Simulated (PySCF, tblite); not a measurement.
# C2H2BrF3: NMR shieldings, spin-spin couplings, relativistic core levels

What do calculations give for the NMR shieldings, spin-spin couplings, relativistic core levels of C2H2BrF3 (`FC(F)(F)CBr`)?

Programs: tblite 0.8.0 and PySCF 2.14.0, with routines of our own; each step states its level. All values are computed. Atoms count from 0.

### 1 The starting structure

8 atoms, charge 0, multiplicity 1; geometry from: force field or distance geometry start.

### 2 Optimising the geometry with GFN2-xTB

The job: settings as JSON, then the geometry in Å.

```
{"job": {"kind": "relax", "xc": "GFN2-xTB", "basis": "xTB"}, "charge": 0, "multiplicity": 1}
F     -1.379500     1.187900     0.056200
C     -0.766300    -0.022300    -0.199700
F     -1.244300    -0.877900     0.806300
F     -1.029800    -0.533400    -1.427200
C      0.691100     0.168800     0.138000
Br     1.753700    -1.397600    -0.143200
H      1.131000     1.002600    -0.463500
H      0.853100     0.481200     1.208500
```

Command:

```
$ OMP_NUM_THREADS=1 python heavy_run.py task.json out
```

The driver reads the jobs from task.json and runs them one after another.

Output:

```text
step      E/eV     max force
  0    -641.37216    1.905
  1    -641.57103    1.349
  2    -641.67645    0.842
  3    -641.69848    0.436
  4    -641.70733    0.176
  5    -641.70928    0.159
  6    -641.71161    0.129
  7    -641.71308    0.130
  8    -641.71509    0.132
  9    -641.71670    0.125
 10    -641.71777    0.090
 11    -641.71820    0.056
 12    -641.71842    0.047
 13    -641.71862    0.050
 14    -641.71883    0.064
 15    -641.71897    0.047
 16    -641.71903    0.020
 17    -641.71906    0.017
 18    -641.71910    0.024
 19    -641.71916    0.040
 20    -641.71923    0.041
 21    -641.71931    0.025
 22    -641.71938    0.025
 23    -641.71945    0.030
 24    -641.71955    0.042
 25    -641.71964    0.033
 26    -641.71970    0.026
 27    -641.71976    0.026
 28    -641.71982    0.034
 29    -641.71990    0.041
 30    -641.71999    0.030
 31    -641.72008    0.029
 32    -641.72016    0.029
 33    -641.72026    0.042
 34    -641.72036    0.036
 35    -641.72043    0.029
 36    -641.72048    0.018
 37    -641.72051    0.023
 38    -641.72053    0.019
 39    -641.72054    0.008
```

Step by step: (not every step is listed)

| step | energy from step 0 (eV) | largest force (eV/Å) |
| --- | --- | --- |
| 0 | 0.0000 | 1.9051 |
| 1 | -0.1989 | 1.3491 |
| 2 | -0.3043 | 0.8417 |
| 3 | -0.3263 | 0.4363 |
| 4 | -0.3352 | 0.1759 |
| 5 | -0.3371 | 0.1595 |
| 6 | -0.3394 | 0.1290 |
| 7 | -0.3409 | 0.1301 |
| 8 | -0.3429 | 0.1317 |
| 10 | -0.3456 | 0.0902 |
| 12 | -0.3463 | 0.0471 |
| 14 | -0.3467 | 0.0644 |
| 16 | -0.3469 | 0.0203 |
| 18 | -0.3469 | 0.0239 |
| 20 | -0.3471 | 0.0413 |
| 22 | -0.3472 | 0.0253 |
| 24 | -0.3474 | 0.0418 |
| 26 | -0.3475 | 0.0263 |
| 28 | -0.3477 | 0.0336 |
| 30 | -0.3478 | 0.0301 |
| 32 | -0.3480 | 0.0289 |
| 34 | -0.3482 | 0.0365 |
| 35 | -0.3483 | 0.0289 |
| 36 | -0.3483 | 0.0184 |
| 37 | -0.3483 | 0.0228 |
| 38 | -0.3484 | 0.0188 |
| 39 | -0.3484 | 0.0077 |

Distances of close pairs at the start and the end, largest changes first:

| bond | before (Å) | after (Å) | change (Å) |
| --- | --- | --- | --- |
| C1–F2 | 1.404 | 1.334 | -0.071 |
| C4–H7 | 1.127 | 1.090 | -0.037 |
| F0–C1 | 1.381 | 1.344 | -0.037 |
| C4–H6 | 1.118 | 1.090 | -0.028 |
| C1–F3 | 1.356 | 1.334 | -0.022 |
| C4–Br5 | 1.914 | 1.933 | +0.019 |
| C1–C4 | 1.508 | 1.516 | +0.008 |

The end geometry stands in the next job.

### 3 Vibrational analysis with GFN2-xTB

The job: settings as JSON, then the geometry in Å.

```
{"job": {"kind": "ir", "xc": "GFN2-xTB", "basis": "xTB"}, "charge": 0, "multiplicity": 1}
F     -1.424892     1.120563     0.064246
C     -0.740746    -0.022346    -0.115030
F     -1.278222    -0.925656     0.706176
F     -0.982354    -0.423614    -1.363916
C      0.733969     0.207488     0.151877
Br     1.720135    -1.434867    -0.105061
H      1.114195     0.953349    -0.545862
H      0.866973     0.534495     1.183006
```

Output:

```text
mode    cm-1     km/mol
  1      58.3      7.28
  2     123.6      4.37
  3     287.1     12.45
  4     322.1      3.30
  5     466.8      8.14
  6     471.4      9.44
  7     568.1     52.53
  8     674.5     30.47
  9     822.6     14.21
 10     854.5      8.51
 11    1028.6    106.16
 12    1049.1    276.83
 13    1173.8    166.45
 14    1177.9    140.38
 15    1224.2     23.32
 16    1391.8     12.69
 17    3002.0      2.31
 18    3010.0      0.69
```

The strongest bands and the atoms that carry them (share of the mass-weighted mode):

| cm⁻¹ | km/mol | atoms |
| --- | --- | --- |
| 568 | 52.5 | F0 28 %, C4 24 %, F3 15 %, F2 15 % |
| 674 | 30.5 | C4 67 % |
| 823 | 14.2 | C4 32 %, F3 23 %, F2 23 %, F0 13 % |
| 1029 | 106.2 | H6 29 %, H7 29 %, C1 26 % |
| 1049 | 276.8 | C1 68 %, F0 22 % |
| 1174 | 166.4 | C1 46 %, H6 22 %, H7 22 % |
| 1178 | 140.4 | C1 66 % |
| 1224 | 23.3 | H7 29 %, H6 29 %, C4 26 %, C1 14 % |

### 4 Relaxing the molecule at PBE0-D3(BJ)/def2-SVP

Settings changed since step 3:

```diff
@@ -1,2 +1,2 @@
-{"job": {"kind": "ir", "xc": "GFN2-xTB", "basis": "xTB"}, "charge": 0, "multiplicity": 1}
+{"job": {"xc": "PBE0", "basis": "def2-SVP", "d3": "d3bj", "grid": 1, "maxiter": 30, "kind": "geom"}, "charge": 0, "multiplicity": 1}
 F     -1.424892     1.120563     0.064246
```

Output:

```text
step   0  E = -2949.84943217  max force = 0.013805
step   1  E = -2949.84115410  max force = 0.039774
step   2  E = -2949.84621284  max force = 0.025186
step   3  E = -2949.84969294  max force = 0.006789
step   4  E = -2949.84995896  max force = 0.002697
step   5  E = -2949.85000312  max force = 0.000956
step   6  E = -2949.85000918  max force = 0.000309
optimisation converged
```

Wall time 56 s (1 thread of Arm Neoverse N1, shared host); peak memory 0.48 GiB.

The steps of the relaxation: (the energy doesn't fall at every step)

| step | energy from step 0 (eV) | largest force component (eV/Å) |
| --- | --- | --- |
| 0 | 0.0000 | 0.7099 |
| 1 | 0.2253 | 2.0453 |
| 2 | 0.0876 | 1.2951 |
| 3 | -0.0071 | 0.3491 |
| 4 | -0.0143 | 0.1387 |
| 5 | -0.0155 | 0.0492 |
| 6 | -0.0157 | 0.0159 |

Distances of close pairs at the start and the end, largest changes first:

| bond | before (Å) | after (Å) | change (Å) |
| --- | --- | --- | --- |
| C4–Br5 | 1.933 | 1.922 | -0.011 |
| C4–H6 | 1.090 | 1.097 | +0.007 |
| C4–H7 | 1.090 | 1.097 | +0.007 |
| F0–C1 | 1.344 | 1.339 | -0.005 |
| C1–F2 | 1.334 | 1.329 | -0.005 |
| C1–F3 | 1.334 | 1.330 | -0.004 |
| C1–C4 | 1.516 | 1.513 | -0.004 |

The final coordinates are the input of the step that follows.

| at the end point | value |
| --- | --- |
| point group (found at 0.08 Å tolerance) | Cs |
| rotational constants (GHz, main isotopes) | 5.354, 1.155, 1.147 |
| dipole moment (D) | 1.78 |

### 5 NMR shieldings: PBE0/pcJ-1 Br:dyall-v2z, spin–orbit

The job: settings as JSON, then the geometry in Å.

```
{"job": {"kind": "hnmr", "xc": "PBE0", "basis": {"default": "pcJ-1", "Br": "dyall-v2z"}, "rel": "so"}, "charge": 0, "multiplicity": 1}
F      0.053991    -1.777186    -0.214846
C      0.540396    -0.543887    -0.029224
F      1.226127    -0.543236     1.109594
F      1.385645    -0.285543    -1.022593
C     -0.616557     0.429954    -0.000316
Br    -0.053255     2.242549     0.301540
H     -1.138828     0.387293    -0.963585
H     -1.302229     0.142363     0.805599
```

With the program's defaults for keys left out, this is: PBE0/pcJ-1 Br:dyall-v2z GIAO NMR shielding, X2C with spin-orbit coupling, screened-nuclear two-electron part, Gaussian nuclei, gas phase.

Output:

```text
spin-free SCF
coarse grid: 38536 points
cycle   1  E = -2982.7682636098  dE =  7.939e-01  |g| = 8.981e-01  |ddm| = 2.405e+00
cycle   2  E = -2982.6302059585  dE =  1.381e-01  |g| = 1.329e+00  |ddm| = 1.053e+00
cycle   3  E = -2982.8939370777  dE = -2.637e-01  |g| = 6.608e-02  |ddm| = 6.399e-01
cycle   4  E = -2982.8942554900  dE = -3.184e-04  |g| = 4.548e-02  |ddm| = 6.151e-02
cycle   5  E = -2982.8946475235  dE = -3.920e-04  |g| = 8.635e-03  |ddm| = 3.557e-02
cycle   6  E = -2982.8946652616  dE = -1.774e-05  |g| = 1.530e-03  |ddm| = 9.753e-03
cycle   7  E = -2982.8946656258  dE = -3.642e-07  |g| = 5.089e-04  |ddm| = 1.420e-03
final grid: 81048 points
cycle   8  E = -2982.8949292634  dE = -7.718e-08  |g| = 8.057e-04  |ddm| = 8.465e-04
cycle   9  E = -2982.8949292284  dE =  3.503e-08  |g| = 7.654e-04  |ddm| = 7.222e-04
cycle  10  E = -2982.8949293096  dE = -8.127e-08  |g| = 1.845e-04  |ddm| = 4.839e-04
cycle  11  E = -2982.8949293142  dE = -4.551e-09  |g| = 6.436e-05  |ddm| = 1.147e-04
converged SCF energy = -2982.8949293142
two-component SCF
cycle   1  E = -2982.8281103424  dE = -2.983e+03  |FDS-SDF| = 2.194e+01
cycle   2  E = -2982.9728549132  dE = -1.447e-01  |FDS-SDF| = 9.661e-02
cycle   3  E = -2982.9729946585  dE = -1.397e-04  |FDS-SDF| = 4.209e-03
cycle   4  E = -2982.9730063522  dE = -1.169e-05  |FDS-SDF| = 1.981e-03
cycle   5  E = -2982.9730079935  dE = -1.641e-06  |FDS-SDF| = 1.049e-03
cycle   6  E = -2982.9730086768  dE = -6.833e-07  |FDS-SDF| = 1.635e-04
cycle   7  E = -2982.9730086959  dE = -1.905e-08  |FDS-SDF| = 1.073e-04
cycle   8  E = -2982.9730086987  dE = -2.800e-09  |FDS-SDF| = 1.294e-05
converged, E = -2982.9730086987

Field gradients (au) and densities at the nuclei (bohr^-3)
atom        Vxx        Vyy        Vzz        centre      nuclear mean
  0 F     -1.3874    -1.4440     2.8314        449.616        449.597
  1 C      0.1913     0.2077    -0.3990        125.785        125.782
  2 F     -1.3735    -1.4860     2.8595        449.612        449.593
  3 F     -1.3721    -1.4872     2.8592        449.611        449.592
  4 C     -0.1020    -0.2494     0.3514        125.807        125.805
  5 Br    -4.3230    -4.6644     8.9874      40817.565      40757.812
  6 H     -0.1304    -0.1459     0.2764          0.469          0.469
  7 H     -0.1305    -0.1460     0.2765          0.469          0.469
without picture change
  5 Br                           9.2906                     66240.987

Core orbital energies (eV)
atom   shell        mean    spread
  5 Br 1s       -13365.037   0.000
  5 Br 2s        -1754.361   0.000
  5 Br 3s         -247.373   0.000
  5 Br 4s          -22.761   0.000
  5 Br 2p1/2     -1577.983   0.000
  5 Br 2p3/2     -1530.632   0.077
  5 Br 3p1/2      -185.670   0.000
  5 Br 3p3/2      -178.725   0.258
  5 Br 3d3/2       -71.744   0.287
  5 Br 3d5/2       -70.649   0.388

Shielding tensors (ppm)
atom      isotropic    diamagn.    paramagn.     s11        s22        s33       span
  0 F       262.93      469.97     -207.03     179.05     264.40     345.35     166.30
  1 C        57.45      237.46     -180.01      56.39      56.81      59.14       2.75
  2 F       267.85      469.54     -201.69     189.44     269.26     344.85     155.41
  3 F       267.67      469.56     -201.89     189.02     268.16     345.82     156.80
  4 C       157.63      247.53      -89.89     137.95     156.27     178.68      40.73
  5 Br     2698.75     2985.07     -286.32    2326.00    2479.09    3291.15     965.15
  6 H        28.03       28.15       -0.13      21.44      27.55      35.09      13.66
  7 H        28.03       28.16       -0.13      21.39      27.59      35.12      13.73
```

Wall time 3.6 min (1 thread of Arm Neoverse N1, shared host); peak memory 1.3 GiB.

In short:

| quantity | value |
| --- | --- |
| energy from spin-orbit coupling | -0.0781 Eh |

Orbitals, density, ELF and potential are computed afterwards from the orbital file.

Frontier orbitals at PBE0/dyall-v2z+pcJ-1, with the share of their density that lies nearest to each atom:

| orbital | energy (eV) | lies on |
| --- | --- | --- |
| HOMO | -8.28 | Br5 89 % |
| LUMO | -0.41 | Br5 50 %; C4 29 %; H6, H7 about 6 % each |

ELF in a plane through or near 4 of the atoms.

Values, 10 rows by 14 columns:
```
0.00 0.00 0.00 0.00 0.00 0.00 0.00 0.00 0.00 0.00 0.00 0.00 0.00 0.00
0.00 0.00 0.00 0.00 0.00 0.00 0.00 0.01 0.26 0.36 0.17 0.03 0.00 0.00
0.00 0.00 0.00 0.00 0.00 0.01 0.00 0.08 0.81 0.87 0.70 0.37 0.11 0.00
0.00 0.00 0.00 0.00 0.02 0.05 0.05 0.03 0.76 0.33 0.58 0.77 0.51 0.05
0.00 0.00 0.00 0.00 0.04 0.39 0.35 0.39 0.68 0.30 0.29 0.89 0.68 0.07
0.00 0.00 0.01 0.39 0.54 0.63 0.60 0.83 0.35 0.54 0.34 0.53 0.30 0.00
0.00 0.00 0.04 0.65 0.75 0.65 0.12 0.34 0.70 0.44 0.04 0.02 0.00 0.00
0.00 0.00 0.00 0.12 0.47 0.65 0.07 0.04 0.14 0.08 0.01 0.00 0.00 0.00
0.00 0.00 0.00 0.00 0.01 0.03 0.00 0.00 0.01 0.00 0.00 0.00 0.00 0.00
0.00 0.00 0.00 0.00 0.00 0.00 0.00 0.00 0.00 0.00 0.00 0.00 0.00 0.00
```
The map spans 9.0 Å across and 7.6 Å up, centred on the molecule. Atoms in the plane (x, y in Å): F0 (-1.5, -0.9), C1 (-0.8, 0.1), C4 (0.7, -0.3), Br5 (1.9, 1.2).

On the surface of density 0.002 e/bohr³ the electrostatic potential runs from -0.52 V near F2 to 1.55 V near H6.

### 6 Spin-spin couplings: PBE0/pcJ-1 Br:dyall-v2z, spin–orbit

Settings changed since step 5:

```diff
@@ -1,2 +1,2 @@
-{"job": {"kind": "hnmr", "xc": "PBE0", "basis": {"default": "pcJ-1", "Br": "dyall-v2z"}, "rel": "so"}, "charge": 0, "multiplicity": 1}
+{"job": {"kind": "hj", "xc": "PBE0", "basis": {"default": "pcJ-1", "Br": "dyall-v2z"}, "rel": "so", "atoms": [5]}, "charge": 0, "multiplicity": 1}
 F      0.053991    -1.777186    -0.214846
```

With the program's defaults for keys left out, this is: PBE0/pcJ-1 Br:dyall-v2z indirect spin-spin coupling, X2C with spin-orbit coupling, screened-nuclear two-electron part, Gaussian nuclei, gas phase.

Output:

```text
spin-free SCF
coarse grid: 38536 points
cycle   1  E = -2982.7682636098  dE =  7.939e-01  |g| = 8.981e-01  |ddm| = 2.405e+00
cycle   2  E = -2982.6302059585  dE =  1.381e-01  |g| = 1.329e+00  |ddm| = 1.053e+00
cycle   3  E = -2982.8939370777  dE = -2.637e-01  |g| = 6.608e-02  |ddm| = 6.399e-01
cycle   4  E = -2982.8942554900  dE = -3.184e-04  |g| = 4.548e-02  |ddm| = 6.151e-02
cycle   5  E = -2982.8946475235  dE = -3.920e-04  |g| = 8.635e-03  |ddm| = 3.557e-02
cycle   6  E = -2982.8946652616  dE = -1.774e-05  |g| = 1.530e-03  |ddm| = 9.753e-03
cycle   7  E = -2982.8946656258  dE = -3.642e-07  |g| = 5.089e-04  |ddm| = 1.420e-03
final grid: 81048 points
cycle   8  E = -2982.8949292634  dE = -7.718e-08  |g| = 8.057e-04  |ddm| = 8.465e-04
cycle   9  E = -2982.8949292284  dE =  3.503e-08  |g| = 7.654e-04  |ddm| = 7.222e-04
cycle  10  E = -2982.8949293096  dE = -8.127e-08  |g| = 1.845e-04  |ddm| = 4.839e-04
cycle  11  E = -2982.8949293142  dE = -4.551e-09  |g| = 6.436e-05  |ddm| = 1.147e-04
converged SCF energy = -2982.8949293142
two-component SCF
cycle   1  E = -2982.8281103424  dE = -2.983e+03  |FDS-SDF| = 2.194e+01
cycle   2  E = -2982.9728549132  dE = -1.447e-01  |FDS-SDF| = 9.661e-02
cycle   3  E = -2982.9729946585  dE = -1.397e-04  |FDS-SDF| = 4.209e-03
cycle   4  E = -2982.9730063522  dE = -1.169e-05  |FDS-SDF| = 1.981e-03
cycle   5  E = -2982.9730079935  dE = -1.641e-06  |FDS-SDF| = 1.049e-03
cycle   6  E = -2982.9730086768  dE = -6.833e-07  |FDS-SDF| = 1.635e-04
cycle   7  E = -2982.9730086959  dE = -1.905e-08  |FDS-SDF| = 1.073e-04
cycle   8  E = -2982.9730086987  dE = -2.800e-09  |FDS-SDF| = 1.294e-05
converged, E = -2982.9730086987

Indirect spin-spin couplings
  i        j     bonds      J/Hz   K/1e19 T2/J   anisotropy/Hz
  5  79Br   0  19F    3      -35.77      -12.58        89.8
  5  79Br   1  13C    2       -0.27       -0.35        43.9
  5  79Br   2  19F    3       -6.58       -2.31        51.5
  5  79Br   3  19F    3       -6.47       -2.28        44.2
  5  79Br   4  13C    1     -104.59     -137.71        82.3
  5  79Br   6   1H    2       21.36        7.07       -34.2
  5  79Br   7   1H    2       21.32        7.06       -34.3
```

Wall time 2.9 min (1 thread of Arm Neoverse N1, shared host); peak memory 0.9 GiB.

In short:

| quantity | value |
| --- | --- |
| energy from spin-orbit coupling | -0.0781 Eh |

### 7 Relativistic core levels: PBE0/pcJ-1 Br:dyall-v2z, spin–orbit

Settings changed since step 6:

```diff
@@ -1,2 +1,2 @@
-{"job": {"kind": "hj", "xc": "PBE0", "basis": {"default": "pcJ-1", "Br": "dyall-v2z"}, "rel": "so", "atoms": [5]}, "charge": 0, "multiplicity": 1}
+{"job": {"kind": "hxps", "xc": "PBE0", "basis": {"default": "pcJ-1", "Br": "dyall-v2z"}, "rel": "so", "holes": [[5, "3d"]]}, "charge": 0, "multiplicity": 1}
 F      0.053991    -1.777186    -0.214846
```

Method: PBE0/pcJ-1 Br:dyall-v2z core ionisation, delta-SCF with one localised hole, X2C with spin-orbit coupling, screened-nuclear two-electron part, Gaussian nuclei, gas phase.

Output:

```text
spin-free SCF
coarse grid: 38536 points
cycle   1  E = -2982.7682636098  dE =  7.939e-01  |g| = 8.981e-01  |ddm| = 2.405e+00
cycle   2  E = -2982.6302059585  dE =  1.381e-01  |g| = 1.329e+00  |ddm| = 1.053e+00
cycle   3  E = -2982.8939370777  dE = -2.637e-01  |g| = 6.608e-02  |ddm| = 6.399e-01
cycle   4  E = -2982.8942554900  dE = -3.184e-04  |g| = 4.548e-02  |ddm| = 6.151e-02
cycle   5  E = -2982.8946475235  dE = -3.920e-04  |g| = 8.635e-03  |ddm| = 3.557e-02
cycle   6  E = -2982.8946652616  dE = -1.774e-05  |g| = 1.530e-03  |ddm| = 9.753e-03
cycle   7  E = -2982.8946656258  dE = -3.642e-07  |g| = 5.089e-04  |ddm| = 1.420e-03
final grid: 81048 points
cycle   8  E = -2982.8949292634  dE = -7.718e-08  |g| = 8.057e-04  |ddm| = 8.465e-04
cycle   9  E = -2982.8949292284  dE =  3.503e-08  |g| = 7.654e-04  |ddm| = 7.222e-04
cycle  10  E = -2982.8949293096  dE = -8.127e-08  |g| = 1.845e-04  |ddm| = 4.839e-04
cycle  11  E = -2982.8949293142  dE = -4.551e-09  |g| = 6.436e-05  |ddm| = 1.147e-04
converged SCF energy = -2982.8949293142
two-component SCF
cycle   1  E = -2982.8281103424  dE = -2.983e+03  |FDS-SDF| = 2.194e+01
cycle   2  E = -2982.9728549132  dE = -1.447e-01  |FDS-SDF| = 9.661e-02
cycle   3  E = -2982.9729946585  dE = -1.397e-04  |FDS-SDF| = 4.209e-03
cycle   4  E = -2982.9730063522  dE = -1.169e-05  |FDS-SDF| = 1.981e-03
cycle   5  E = -2982.9730079935  dE = -1.641e-06  |FDS-SDF| = 1.049e-03
cycle   6  E = -2982.9730086768  dE = -6.833e-07  |FDS-SDF| = 1.635e-04
cycle   7  E = -2982.9730086959  dE = -1.905e-08  |FDS-SDF| = 1.073e-04
cycle   8  E = -2982.9730086987  dE = -2.800e-09  |FDS-SDF| = 1.294e-05
converged, E = -2982.9730086987

Field gradients (au) and densities at the nuclei (bohr^-3)
atom        Vxx        Vyy        Vzz        centre      nuclear mean
  0 F     -1.3874    -1.4440     2.8314        449.616        449.597
  1 C      0.1913     0.2077    -0.3990        125.785        125.782
  2 F     -1.3735    -1.4860     2.8595        449.612        449.593
  3 F     -1.3721    -1.4872     2.8592        449.611        449.592
  4 C     -0.1020    -0.2494     0.3514        125.807        125.805
  5 Br    -4.3230    -4.6644     8.9874      40817.565      40757.812
  6 H     -0.1304    -0.1459     0.2764          0.469          0.469
  7 H     -0.1305    -0.1460     0.2765          0.469          0.469
without picture change
  5 Br                           9.2906                     66240.987

Core orbital energies (eV)
atom   shell        mean    spread
  5 Br 1s       -13365.037   0.000
  5 Br 2s        -1754.361   0.000
  5 Br 3s         -247.373   0.000
  5 Br 4s          -22.761   0.000
  5 Br 2p1/2     -1577.983   0.000
  5 Br 2p3/2     -1530.632   0.077
  5 Br 3p1/2      -185.670   0.000
  5 Br 3p3/2      -178.725   0.258
  5 Br 3d3/2       -71.744   0.287
  5 Br 3d5/2       -70.649   0.388

hole in 3d5/2 of atom 5
cycle   1  E = -2979.8026569990  dE = -2.980e+03  |FDS-SDF| = 2.199e+00
cycle   2  E = -2979.9282872928  dE = -1.256e-01  |FDS-SDF| = 2.163e+00
cycle   3  E = -2980.1550896177  dE = -2.268e-01  |FDS-SDF| = 1.321e-01
cycle   4  E = -2980.1567926792  dE = -1.703e-03  |FDS-SDF| = 5.656e-02
cycle   5  E = -2980.1572798017  dE = -4.871e-04  |FDS-SDF| = 1.285e-02
cycle   6  E = -2980.1573033262  dE = -2.352e-05  |FDS-SDF| = 3.216e-03
cycle   7  E = -2980.1573051350  dE = -1.809e-06  |FDS-SDF| = 8.758e-04
cycle   8  E = -2980.1573053627  dE = -2.277e-07  |FDS-SDF| = 2.643e-04
cycle   9  E = -2980.1573053970  dE = -3.434e-08  |FDS-SDF| = 1.446e-04
converged, E = -2980.1573053970

Core binding energies (eV)
atom   line    delta-SCF   -orbital   splitting
  5 Br 3d5/2      76.544      70.65     1.095
```

Wall time 2.2 min (1 thread of Arm Neoverse N1, shared host); peak memory 1 GiB.

Key values:

| quantity | value |
| --- | --- |
| energy from spin-orbit coupling | -0.0781 Eh |

[end of part 1 of 2]
